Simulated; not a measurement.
# GaPt3: a trial structure relaxed

Aim: relax GaPt3 from this start, Ni3Sn (D0_19) type (P6_3/mmc, No. 194), and see where it ends.

Computed with an electronic-structure code (DFT PBE, scalar-relativistic, plane waves, PAW, unless a step's input says otherwise).

### Step 1. Starting point

Symmetry: P6_3/mmc, No. 194, hexagonal system. Conventional cell: a = 5.584 Å, b = 5.584 Å, c = 4.482 Å, α = 90.00°, β = 90.00°, γ = 120.00°. Around Ga (site symmetry -6m2) lie 12 Pt at 2.76 to 2.79 Å. Pt (site symmetry mm2) has 4 Ga at 2.76 to 2.79 Å and 8 Pt at 2.76 to 2.80 Å as nearest neighbours.

Coordinates:

```cif
data_structure
_symmetry_space_group_name_H-M 'P6_3/mmc'
_symmetry_Int_Tables_number 194
_cell_length_a 5.5840
_cell_length_b 5.5840
_cell_length_c 4.4820
_cell_angle_alpha 90.000
_cell_angle_beta 90.000
_cell_angle_gamma 120.000
_cell_volume 121.03
loop_
_atom_site_label
_atom_site_type_symbol
_atom_site_symmetry_multiplicity
_atom_site_Wyckoff_symbol
_atom_site_fract_x
_atom_site_fract_y
_atom_site_fract_z
_atom_site_occupancy
Ga1 Ga 2 c 0.33333 0.66667 0.25000 1
Pt1 Pt 6 h 0.83300 0.66600 0.25000 1
```

### Step 2. Probe: one point at the start

input.yaml

```yaml
crystal:
  lattice:
    - [5.5839995509, 0.0, 0.0]
    - [-2.7919997755, 4.8358854658, 0.0]
    - [0.0, 0.0, 4.4820212078]
  atoms:
    - { symbol: Ga, position: [0.3333333333, 0.6666666667, 0.25] }
    - { symbol: Ga, position: [0.6666666667, 0.3333333333, 0.75] }
    - { symbol: Pt, position: [0.833, 0.666, 0.25] }
    - { symbol: Pt, position: [0.167, 0.833, 0.75] }
    - { symbol: Pt, position: [0.334, 0.167, 0.25] }
    - { symbol: Pt, position: [0.167, 0.334, 0.75] }
    - { symbol: Pt, position: [0.833, 0.167, 0.25] }
    - { symbol: Pt, position: [0.666, 0.833, 0.75] }
basis:
  ecutwfc: 420
kpoints:
  mp_grid: { grid: [6, 6, 4] }
hamiltonian:
  xc: pbe
scf:
  occupations: { method: gaussian, width: 0.1 }
  lower_state_search: "off"
output:
  forces: true
  stress: true
  eigenvalues: true
```

The run is started by

```bash
$ dft run input.yaml --threads 1 --pin off --max-ram 2560MiB --backend cpu --events-out ev --progress --plain --runs-dir out
```

The log of the run, cut to the lines that bear on the results:

```text
[...]
SCF converged after 7 iterations
Free energy (F): -82706.883606 eV
[...]
E sigma→0 (E₀):  -82706.867281 eV
Entropy (-TS):   -0.032650 eV (-4.081 meV/atom)
Fermi energy:    20.633052 eV
[...]
--- Forces (eV/Å), atoms counted from 1 ---
  atom   1  Ga    -0.00000000    -0.00000000     0.00000000
  atom   2  Ga     0.00000000     0.00000000     0.00000000
  atom   3  Pt     0.00000000    -0.05272518     0.00000000
  atom   4  Pt     0.04566134    -0.02636259     0.00000000
  atom   5  Pt     0.04566134     0.02636259     0.00000000
  atom   6  Pt    -0.00000000     0.05272518     0.00000000
  atom   7  Pt    -0.04566134     0.02636259     0.00000000
  atom   8  Pt    -0.04566134    -0.02636259     0.00000000
[...]
--- Stress (GPa, compression-positive) ---
        4.282021      -0.000000       0.000000
       -0.000000       4.282021       0.000000
        0.000000       0.000000       3.293861
  P = ⅓ Tr σ = 3.9526 GPa (39.526 kbar)
--- Band table (eV; the first three rows and the last of 21) ---
[...]
```

Run time: 5.2 s. Hardware: 1 thread of Intel Xeon 6975P-C (Granite Rapids), shared host; peak memory 0.5 GiB.

Read-out: pressure 4.0 GPa, largest force 0.05 eV/Å, gap on this mesh none (metal). The gap decides the next run's mesh: 12×12×8 points.

(Part 1 of 3 ends here.)
